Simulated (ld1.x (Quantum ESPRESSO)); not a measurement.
# Pseudopotential generation for Ti: TM, LDA (PW92)

Aim: build the potential from the settings below, then test how well it stands in for the atom: other configurations, scattering, ghost states and the plane-wave cutoff that it needs.

The numbers are computed with ld1.x (Quantum ESPRESSO) 7.5 (LDA (PW92), scalar-relativistic, spin-unpolarised reference atom).

## (1) The atom and the settings

The settings as typed:

| Item | Value |
| --- | --- |
| element | titanium (Ti, Z = 22) |
| type | norm-conserving Troullier–Martins (Kleinman–Bylander form) |
| frozen core | [Ar] |
| valence charge | 4 |
| reference configuration | 3d2 4s2 4p0 |
| partial waves | 4s (bound): rc 2.50 bohr; 4p (bound, empty): rc 2.95 bohr; 3d (bound): rc 1.65 bohr |
| local potential | the d channel |
| core correction | Bessel-smoothed model core inside 1.35 bohr |

The outer shells as boxes (Hund's rule for the drawing; the calculation is spin-unpolarised):

```
[Ar] core
3d [↑ ][↑ ][  ][  ][  ]
4s [↑↓]
4p [  ][  ][  ]
```

An earlier all-electron run gives the scale for the radii.

All-electron outer shells of the reference configuration (LDA (PW92), scalar-relativistic, ld1.x):

| shell | level (eV) | outermost node (bohr) | outermost maximum (bohr) |
| --- | --- | --- | --- |
| 3s | -62.27 | 0.40 | 0.87 |
| 3p | -38.79 | 0.37 | 0.90 |
| 4s | -4.59 | 1.25 | 2.88 |
| 3d | -4.46 | – | 0.97 |
| 4p | -1.54 | 1.39 | 3.80 |

## (2) Generating the potential

Contents of Ti.in:

```
 &input
   title='Ti', zed=22., rel=1, dft='PW', iswitch=3,
   config='[Ar] 3d2 4s2 4p0',
   nld=3, rlderiv=3.20, eminld=-2.0, emaxld=5.0, deld=0.02
 /
 &inputp
   pseudotype=2, tm=.true., lloc=2,
   nlcc=.true., new_core_ps=.true., rcore=1.35,
   file_pseudopw='Ti.UPF', file_wfcaegen='ae.wfc', file_wfcncgen='nc.wfc', file_beta='beta', file_chi='chi'
 /
3
4S  1  0   2.00   0.00  2.50  2.50  0.0
4P  2  1   0.00   0.00  2.95  2.95  0.0
3D  3  2   2.00   0.00  1.65  1.65  0.0
 &test
   configts(1)='3d2 4s2 4p0'
 /
```

Command:

```
ld1.x < Ti.in > Ti.out
```

What the program wrote to Ti.out (without the banner and most projector matrices):

```text
     Program LD1 v.7.5
     --------------------------- All-electron run ----------------------------

     Ti
     scalar relativistic calculation

     atomic number is 22.00
     dft =PW   lsd =0 sic =0 latt =0  beta=0.20 tr2=1.0E-14
     Exchange-correlation= PW
                           (   1   4   0   0   0   0   0)
     mesh =1177 r(mesh) = 100.37945 a.u. xmin = -7.00 dx = 0.01250
     1 Ry =  13.60569312 eV, c = 137.03599908

     n l     nl                  e(Ry)          e(Ha)          e(eV)
     1 0     1S 1( 2.00)      -356.9136      -178.4568     -4856.0576
     2 0     2S 1( 2.00)       -39.3559       -19.6780      -535.4643
     2 1     2P 1( 6.00)       -32.6312       -16.3156      -443.9707
     3 0     3S 1( 2.00)        -4.5766        -2.2883       -62.2674
     3 1     3P 1( 6.00)        -2.8510        -1.4255       -38.7901
     3 2     3D 1( 2.00)        -0.3281        -0.1641        -4.4642
     4 0     4S 1( 2.00)        -0.3376        -0.1688        -4.5938
     4 1     4P 1( 0.00)        -0.1129        -0.0564        -1.5355

     final scf error:  7.7E-15 reached in  36 iterations

     Etot =   -1703.448967 Ry,    -851.724484 Ha,  -23176.603900 eV

     Ekin =    1716.815150 Ry,     858.407575 Ha,   23358.460076 eV
     Encl =   -4053.596871 Ry,   -2026.798435 Ha,  -55151.995069 eV
     Eh   =     713.407969 Ry,     356.703984 Ha,    9706.409897 eV
     Exc  =     -80.075215 Ry,     -40.037608 Ha,   -1089.478805 eV

     normalization and overlap integrals

     s(1S/1S) =  1.000000  <r> =   0.0697  <r2> =    0.0065  r(max) =   0.0455
     s(2S/2S) =  1.000000  <r> =   0.3259  <r2> =    0.1256  r(max) =   0.2682
     s(2P/2P) =  1.000000  <r> =   0.2904  <r2> =    0.1041  r(max) =   0.2196
     s(3S/3S) =  1.000000  <r> =   1.0090  <r2> =    1.1762  r(max) =   0.8685
     s(3P/3P) =  1.000000  <r> =   1.0877  <r2> =    1.3974  r(max) =   0.9016
     s(3D/3D) =  1.000000  <r> =   1.6111  <r2> =    3.5340  r(max) =   0.9719
     s(4S/4S) =  1.000000  <r> =   3.4842  <r2> =   14.0130  r(max) =   2.8834
     s(4P/4P) =  1.000000  <r> =   4.7793  <r2> =   26.8602  r(max) =   3.7960

     ------------------------ End of All-electron run ------------------------

     --------------------- Generating NC pseudopotential ---------------------

      Generating local pot.: lloc=2, matching radius rcloc =   1.6500

      Computing core charge for nlcc:

       r > 1.36 : true rho core
      Core charge pseudized with two Bessel functions
      Integrated core pseudo-charge :  10.15

      Wfc   4S  rcut= 2.482  Using Troullier-Martins method

      Wfc   4P  rcut= 2.956  Using Troullier-Martins method

     ------------------- End of pseudopotential generation -------------------

     [... the all-electron block is printed once more ...]


     Computing logarithmic derivative in   3.20665
     Computing logarithmic derivative in   3.20665
     Computing the partial wave expansion
     R is outside the sphere for l=    0 j= 0.00
     R is outside the sphere for l=    1 j= 0.00
       no projector for channel:   2

     ---------------------- Testing the pseudopotential ----------------------

     Ti
     scalar relativistic calculation

     atomic number is 22.00   valence charge is  4.00
     dft =PW   lsd =0 sic =0 latt =0  beta=0.20 tr2=1.0E-14
     mesh =1177 r(mesh) = 100.37945 xmin = -7.00 dx = 0.01250

     n l     nl             e AE (Ry)        e PS (Ry)    De AE-PS (Ry)
     3 2     3D   1( 2.00)       -0.32811       -0.32811        0.00000
     1 0     4S   1( 2.00)       -0.33764       -0.33764        0.00000
     2 1     4P   1( 0.00)       -0.11286       -0.11286       -0.00000

     eps = 5.6E-15  iter = 18

     Etot =   -1703.448967 Ry,    -851.724484 Ha,  -23176.603900 eV
     Etotps =   -22.383095 Ry,     -11.191548 Ha,    -304.537527 eV

     Ekin =      13.015973 Ry,       6.507986 Ha,     177.091331 eV
     Encl =     -22.960423 Ry,     -11.480212 Ha,    -312.392476 eV
     Ehrt =       5.878502 Ry,       2.939251 Ha,      79.981099 eV
     Ecxc =     -18.974401 Ry,      -9.487200 Ha,    -258.159874 eV
     (Ecc =     -15.443958 Ry,      -7.721979 Ha,    -210.125752 eV)
     Epseu=       0.657254 Ry,       0.328627 Ha,       8.942394 eV

     ---------------------- End of pseudopotential test ----------------------
```

Run time: 1.5 s. Hardware: 1 thread of Neoverse-V2, shared host. (Generation and the later configuration tests together.)

Partial waves on a coarse radial grid (AE all-electron, PS pseudo):

```csv
r (bohr),4p AE,4p PS
0.148,0.1076,0.0017
0.295,0.0529,0.0066
0.443,-0.0663,0.0148
0.590,-0.1533,0.0262
0.738,-0.1887,0.0406
0.885,-0.1802,0.0579
1.033,-0.1424,0.0780
1.180,-0.0882,0.1006
1.328,-0.0260,0.1258
1.475,0.0377,0.1531
1.623,0.1000,0.1825
1.770,0.1582,0.2134
1.918,0.2118,0.2458
2.065,0.2598,0.2787
2.213,0.3027,0.3118
2.360,0.3399,0.3435
2.508,0.3723,0.3733
2.655,0.3997,0.3999
2.802,0.4227,0.4227
2.950,0.4416,0.4416
3.098,0.4568,0.4568
3.245,0.4683,0.4683
3.393,0.4768,0.4768
3.540,0.4823,0.4823
3.688,0.4854,0.4854
3.835,0.4861,0.4861
```

(Continued in part 2 of 2.)
